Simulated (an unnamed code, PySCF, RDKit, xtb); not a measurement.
# Which structure has the formula GaHSO?, part 2 of 2

Task: start from the formula GaHSO, draw up candidate structures, narrow them down in stages, and characterise the one that lies lowest at 298.15 K.

xtb, the unnamed code and PySCF; isolated molecules. The steps go on from the part before.

**13. Frequencies after a tight-binding relaxation (GFN2-xTB)**

Contents of start.xyz:

```xyz
4
c556
Ga    -0.302080     0.148354     0.108125
O      1.400504    -0.224400     0.265527
S     -2.230249     0.642067    -0.160604
H      1.631835    -0.823300     0.980322
```

Command:

```console
xtb start.xyz --gfn 2 --ohess tight
```

The program printed, cut to the lines that bear on the results:

```text
* xtb version 6.7.1
[...]
          :  # basis functions                  25          :
[...]
          :  # electrons                        16          :
[...]
          :  Hamiltonian                  GFN2-xTB          :
[...]
          :  net charge                          0          :
          :  unpaired electrons                  0          :
[...]
   *** convergence criteria satisfied after 12 iterations ***
[...]
   *** GEOMETRY OPTIMIZATION CONVERGED AFTER 15 ITERATIONS ***
[...]
   *** convergence criteria satisfied after 3 iterations ***
[...]
         ::                     SUMMARY                     ::
         :::::::::::::::::::::::::::::::::::::::::::::::::::::
         :: total energy              -9.076498661190 Eh    ::
         :: gradient norm              0.000204979316 Eh/a0 ::
         :: HOMO-LUMO gap              1.657470673085 eV    ::
         ::.................................................::
         :: SCC energy                -9.114065737019 Eh    ::
         :: -> isotropic ES            0.038404473820 Eh    ::
         :: -> anisotropic ES          0.002170784448 Eh    ::
         :: -> anisotropic XC          0.005510426595 Eh    ::
         :: -> dispersion             -0.001707261886 Eh    ::
         :: repulsion energy           0.037567075829 Eh    ::
         :: add. restraining           0.000000000000 Eh    ::
         :: total charge               0.000000000000 e     ::
         :::::::::::::::::::::::::::::::::::::::::::::::::::::
[...]
         8        2.0000           -0.3923563             -10.6766 (HOMO)
         9                         -0.3314454              -9.0191 (LUMO)
[...]
     #   Z          covCN         q      C6AA      α(0)
     1  31          1.629     0.249   216.272    33.233
Molecule has the following symmetry elements: (sigma)
It seems to be the Cs point group
     2   8          1.565    -0.437    21.646     6.278
     3  16          0.870    -0.147   145.239    20.384
     4   1          0.806     0.335     0.624     1.240
[...]
          | TOTAL ENERGY               -9.076498661190 Eh   |
          | TOTAL ENTHALPY             -9.058322042473 Eh   |
          | TOTAL FREE ENERGY          -9.091439452182 Eh   |
          | GRADIENT NORM               0.000204954535 Eh/α |
[...]
```

**14. Electronic excitations (TD-CAM-B3LYP/def2-SVPD)**

An in-house driver calls PySCF's response routines at TD-CAM-B3LYP/def2-SVPD; it has no typed input.

The program printed:

```text
coarse grid: 21384 points
cycle   1  E = -2398.4390141238  dE = -2.007e-01  |g| = 9.129e-01  |ddm| = 2.747e+00
cycle   2  E = -2398.2602764514  dE =  1.787e-01  |g| = 1.359e+00  |ddm| = 2.669e+00
cycle   3  E = -2398.6039810297  dE = -3.437e-01  |g| = 5.382e-02  |ddm| = 1.594e+00
cycle   4  E = -2398.6042176667  dE = -2.366e-04  |g| = 4.670e-02  |ddm| = 1.237e-01
cycle   5  E = -2398.6046617845  dE = -4.441e-04  |g| = 5.394e-03  |ddm| = 4.587e-02
cycle   6  E = -2398.6046745435  dE = -1.276e-05  |g| = 1.410e-03  |ddm| = 1.651e-02
cycle   7  E = -2398.6046762256  dE = -1.682e-06  |g| = 6.980e-04  |ddm| = 4.746e-03
final grid: 41616 points
cycle   8  E = -2398.6046583747  dE = -7.836e-08  |g| = 7.382e-04  |ddm| = 2.689e-03
cycle   9  E = -2398.6046582466  dE =  1.281e-07  |g| = 1.028e-03  |ddm| = 2.278e-03
cycle  10  E = -2398.6046585822  dE = -3.356e-07  |g| = 1.331e-04  |ddm| = 1.444e-03
cycle  11  E = -2398.6046585857  dE = -3.571e-09  |g| = 3.108e-05  |ddm| = 1.497e-04
cycle  12  E = -2398.6046585869  dE = -1.213e-09  |g| = 2.581e-05  |ddm| = 1.534e-04
cycle  13  E = -2398.6046585871  dE = -1.696e-10  |g| = 3.463e-06  |ddm| = 5.256e-05
converged SCF energy = -2398.6046585871

Static polarisability (au): isotropic 55.119, principal 44.557 45.296 75.504

Singlet excitations
state   eV       nm        f      main configurations
  1   3.7634    329.4   0.01955   H->L 0.94
  2   3.8383    323.0   0.02670   H-1->L 0.94
  3   4.7920    258.7   0.00078   H->L+1 0.91
  4   5.0487    245.6   0.00097   H-1->L+1 0.57, H->L+2 0.41
  5   5.1382    241.3   0.00000   H-1->L+2 0.91
  6   5.7520    215.5   0.00743   H-2->L 0.37, H->L+2 0.36, H-1->L+1 0.22
  7   6.8386    181.3   0.03726   H-3->L 0.93
  8   7.1840    172.6   0.01232   H->L+3 0.71, H->L+4 0.18

Triplet excitations (Tamm-Dancoff, eV): 3.3000 3.3386 4.2806
```

The roots found:

```tsv
excited state	energy (eV)	strength
1	3.763	0.0196
2	3.838	0.0267
3	4.792	0.0008
4	5.049	0.0010
5	5.138	0.0000
6	5.752	0.0074
7	6.839	0.0373
8	7.184	0.0123
```

**15. NMR shieldings (GIAO PBE0/pcSseg-1)**

An in-house driver calls PySCF's response routines at GIAO PBE0/pcSseg-1; it has no typed input.

The program printed:

```text
coarse grid: 21384 points
cycle   1  E = -2397.9916654658  dE = -1.565e-01  |g| = 1.317e+00  |ddm| = 2.319e+00
cycle   2  E = -2397.3841582793  dE =  6.075e-01  |g| = 2.156e+00  |ddm| = 2.391e+00
cycle   3  E = -2398.2055092977  dE = -8.214e-01  |g| = 2.234e-01  |ddm| = 1.885e+00
cycle   4  E = -2398.2181012611  dE = -1.259e-02  |g| = 1.118e-01  |ddm| = 3.896e-01
cycle   5  E = -2398.2216135956  dE = -3.512e-03  |g| = 5.849e-02  |ddm| = 1.618e-01
cycle   6  E = -2398.2223365403  dE = -7.229e-04  |g| = 5.918e-03  |ddm| = 3.832e-02
cycle   7  E = -2398.2223411971  dE = -4.657e-06  |g| = 1.360e-03  |ddm| = 5.550e-03
final grid: 41616 points
cycle   8  E = -2398.2223390506  dE = -8.811e-09  |g| = 1.384e-03  |ddm| = 2.387e-03
cycle   9  E = -2398.2223387561  dE =  2.946e-07  |g| = 1.725e-03  |ddm| = 2.624e-03
cycle  10  E = -2398.2223394328  dE = -6.767e-07  |g| = 3.653e-04  |ddm| = 1.738e-03
cycle  11  E = -2398.2223394645  dE = -3.176e-08  |g| = 5.571e-05  |ddm| = 3.877e-04
cycle  12  E = -2398.2223394650  dE = -4.370e-10  |g| = 1.283e-05  |ddm| = 3.985e-05
converged SCF energy = -2398.2223394650

GIAO shielding tensors (ppm)
atom      isotropic    diamagn.    paramagn.     s11        s22        s33       span
  0 Ga    1564.411    2642.569   -1078.158   1024.163   1037.808   2631.263   1607.101
  1 O      259.378     390.552    -131.174    162.627    239.878    375.630    213.003
  2 S      755.449    1057.840    -302.391    586.619    621.220   1058.508    471.890
  3 H       28.469      30.620      -2.151     20.617     21.584     43.204     22.587
```

Isotropic shieldings (absolute, not shifts):

```tsv
atoms	shielding (ppm)
Ga1	1564.4
O2	259.4
S3	755.4
H4	28.47
```

**16. The cation at the same geometry (PBE0/def2-TZVPD)**

Contents of input.yaml:

```yaml
basis:
  gaussian: {orbitals: def2-TZVPD}
crystal:
  periodic: [false, false, false]
  atoms:
    - {symbol: Ga, position_ang: [-0.302080, 0.148354, 0.108125]}
    - {symbol: O, position_ang: [1.400504, -0.224400, 0.265527]}
    - {symbol: S, position_ang: [-2.230249, 0.642067, -0.160604]}
    - {symbol: H, position_ang: [1.631835, -0.823300, 0.980322]}
total_charge: 1
magnetization: {spin_polarized: true, initial_magnetization: 1}
hamiltonian: {xc: {name: PBE0}}
```

Command:

```console
dft run input.yaml --threads 2 --pin off --max-ram 4350MiB --events-out events.jsonl --progress --plain --runs-dir runs
```

The program printed:

```text
Warning: RAYON_NUM_THREADS=2 ignored (pool sized by the plan → 2); use --threads N
[... 2 set-up lines as earlier in the session ...]
  parameter a = 0.25
  parameter kappa = 0.804
  parameter beta = 0.06672455060314922
  exchange = (1 - a)*pbe_x(kappa = kappa, mu = beta*pi^2/3) + a*exact_x
  correlation = pbe_c(beta = beta)
974 factors; their error is unknown
mean field evaluation 1: about -65242.3185 eV, gradient 6.7e1 eV
mean field evaluation 2: about -65122.9656 eV, gradient 1.4e2 eV
mean field evaluation 4: about -65255.4415 eV, gradient 1.8e1 eV
mean field evaluation 8: about -65256.9001 eV, gradient 1.0e-1 eV
mean field evaluation 16: about -65257.1002 eV, gradient 2.8e-3 eV
mean field evaluation 32: about -65257.1002 eV, gradient 1.5e-5 eV
mean field -65257.10022492 eV, -2398.1542004146 hartree, gradient 9.6e-6 eV, S^2 0.755356; 2 other end points of the search recorded, 0 dependent functions left out
reference -65257.10026019 eV, -2398.1542017108 hartree; 28, 27 occupied and 121, 122 virtual orbitals, 974 factors
Total energy: -65257.10026019 eV, -2398.1542017108 hartree
```

Run time: 15 s. Hardware: 2 threads of Arm Neoverse V1, shared host; peak memory 0.64 GiB.

Difference from the parent: 9.38 eV.

**17. The anion at the same geometry (PBE0/def2-TZVPD)**

Contents of input.yaml:

```yaml
crystal:
  periodic: [false, false, false]
  atoms:
    - {symbol: Ga, position_ang: [-0.302080, 0.148354, 0.108125]}
    - {symbol: O, position_ang: [1.400504, -0.224400, 0.265527]}
    - {symbol: S, position_ang: [-2.230249, 0.642067, -0.160604]}
    - {symbol: H, position_ang: [1.631835, -0.823300, 0.980322]}
basis:
  gaussian:
    orbitals: def2-TZVPD
total_charge: -1
magnetization:
  spin_polarized: true
  initial_magnetization: 1
hamiltonian:
  xc: pbe0
scf:
  lower_state_search: "off"
```

Command:

```console
dft run input.yaml --threads 2 --pin off --max-ram 4350MiB --events-out events.jsonl --progress --plain --runs-dir runs
```

The program printed, cut to the lines that bear on the results:

```text
Warning: RAYON_NUM_THREADS=2 ignored (pool sized by the plan → 2); use --threads N
[... 2 set-up lines as earlier in the session ...]
[...]
974 factors; their error is unknown
[...]
mean field -65267.04333204 eV, -2398.5196028616 hartree, gradient 7.0e-6 eV, S^2 0.752847; 0 other end points of the search recorded, 0 dependent functions left out
reference -65267.04336068 eV, -2398.5196039140 hartree; 29, 28 occupied and 120, 121 virtual orbitals, 974 factors
Total energy: -65267.04336068 eV, -2398.5196039140 hartree
Checks for a lower state left out: stability, starts, cluster_reference, orbital_swaps, neighbouring_geometries, increment
```

Wall time 3.6 s (2 threads of Arm Neoverse V1, shared host).

Parent less the species with the added electron: 0.57 eV.

**18. The triplet at the same geometry (PBE0/def2-TZVPD)**

Edit input.yaml of step 17 so:

```diff
@@ -10,9 +10,7 @@
     orbitals: def2-TZVPD
-total_charge: -1
+total_charge: 0
 magnetization:
   spin_polarized: true
-  initial_magnetization: 1
+  initial_magnetization: 2
 hamiltonian:
-  xc: pbe0
-scf:
-  lower_state_search: "off"
+  xc: {name: PBE0}
```

Command:

```console
dft run input.yaml --threads 2 --pin off --max-ram 4350MiB --events-out events.jsonl --progress --plain --runs-dir runs
```

The program printed, cut to the lines that bear on the results:

```text
Warning: RAYON_NUM_THREADS=2 ignored (pool sized by the plan → 2); use --threads N
[... 7 set-up lines as earlier in the session ...]
974 factors; their error is unknown
mean field evaluation 1: about -65256.3393 eV, gradient 4.5e1 eV
mean field evaluation 2: about -65187.6264 eV, gradient 1.2e2 eV
mean field evaluation 4: about -65262.6116 eV, gradient 9.8e0 eV
mean field evaluation 8: about -65262.9465 eV, gradient 1.1e-1 eV
mean field evaluation 16: about -65263.1475 eV, gradient 3.0e-3 eV
mean field evaluation 32: about -65263.1475 eV, gradient 1.1e-4 eV
mean field -65263.14747605 eV, -2398.3764327948 hartree, gradient 9.1e-6 eV, S^2 2.005568; 6 other end points of the search recorded, 0 dependent functions left out
reference -65263.14752014 eV, -2398.3764344151 hartree; 29, 27 occupied and 120, 122 virtual orbitals, 974 factors
Total energy: -65263.14752014 eV, -2398.3764344151 hartree
```

Wall time 20 s (2 threads of Arm Neoverse V1, shared host); peak memory 0.65 GiB.

It lies 3.33 eV above the singlet.

**19. Stability of the closed-shell solution (PBE0/def2-SVP)**

Contents of run.py:

```python
# [OH][Ga+][S-]
from pyscf import gto, dft

mol = gto.M(
    atom='Ga -0.302080 0.148354 0.108125; O 1.400504 -0.224400 0.265527; S -2.230249 0.642067 -0.160604; H 1.631835 -0.823300 0.980322',
    charge=0,
    verbose=3,
    basis='def2-svp',
    max_memory=3100,
)

mf = dft.RKS(mol, xc='pbe0')
mf = mf.density_fit(auxbasis='def2-universal-jkfit')
mf.grids.level = 3
mf.max_cycle = 100
mf.kernel()
if not mf.converged:
    mf = mf.newton().run(mf.mo_coeff, mf.mo_occ)

energy = mf.e_tot
print(f'total energy: {energy:.8f} hartree')
mo_i, mo_e, stable_i, stable_e = mf.stability(internal=True, external=True, return_status=True)
print('stable: internal', stable_i, 'external', stable_e)
```

Command:

```console
OMP_NUM_THREADS=2 python run.py
```

The program printed:

```text
converged SCF energy = -2398.01581036436
total energy: -2398.01581036 hartree
<class 'pyscf.df.df_jk.DFRKS'> wavefunction is stable in the internal stability analysis
<class 'pyscf.df.df_jk.DFRKS'> wavefunction is stable in the real -> complex stability analysis
<class 'pyscf.df.df_jk.DFRKS'> wavefunction is stable in the RHF/RKS -> UHF/UKS stability analysis
stable: internal True external True
```

**20. Outcome**

What follows sums up all 2 parts.

| quantity | value |
| --- | --- |
| lowest structure found | [OH][Ga][S] ‡, singlet |
| next finalist | [O][Ga][SH] ‡, singlet, 26.0 kcal/mol higher in G |
| share at equilibrium, among the finalists | 100.0 % |
| funnel | 19 starts, 9 minima at GFN2-xTB, 8 screening runs, 3 relaxed, 3 ranked |
| harmonic wavenumbers, lowest and highest (PBE0-D4/def2-TZVP) | 146 and 3890 cm⁻¹ |
| rotational constants, same geometry | 24.27, 0.0973, 0.09691 cm⁻¹ |
| dipole moment (PBE0/def2-TZVPD) | 3.63 D |
| HOMO energy (PBE0/def2-TZVPD) | -7.22 eV |
| LUMO energy (PBE0/def2-TZVPD) | -2.11 eV |
| HOMO–LUMO gap (PBE0/def2-TZVPD) | 5.11 eV |
| lowest excitation (TD-CAM-B3LYP/def2-SVPD) | 3.76 eV (f = 0.020) |
| strongest of the states computed, same level | 6.84 eV (f = 0.037) |
| lowest triplet excitation, same level, Tamm-Dancoff | 3.30 eV |
| vertical ionisation energy | 9.38 eV |
| vertical electron affinity | 0.57 eV |
| vertical triplet less singlet | +3.33 eV |

`[OH][Ga][S]` ‡ comes out lowest. The margin of 26.0 kcal/mol over the next finalist is beyond the usual error of the last level; it says nothing of structures that weren't ranked. A large T1 diagnostic among the finalists warns that one reference determinant may not suffice. It concerns: the finalist [O][Ga][SH] ‡ (singlet). The search is not exhaustive (a finite list of starts, one conformer a finalist), so a lower isomer can't be ruled out.

‡ marks the bonded skeleton alone, with all bonds drawn single: no Lewis structure was assigned that passes a check against the bond lengths.
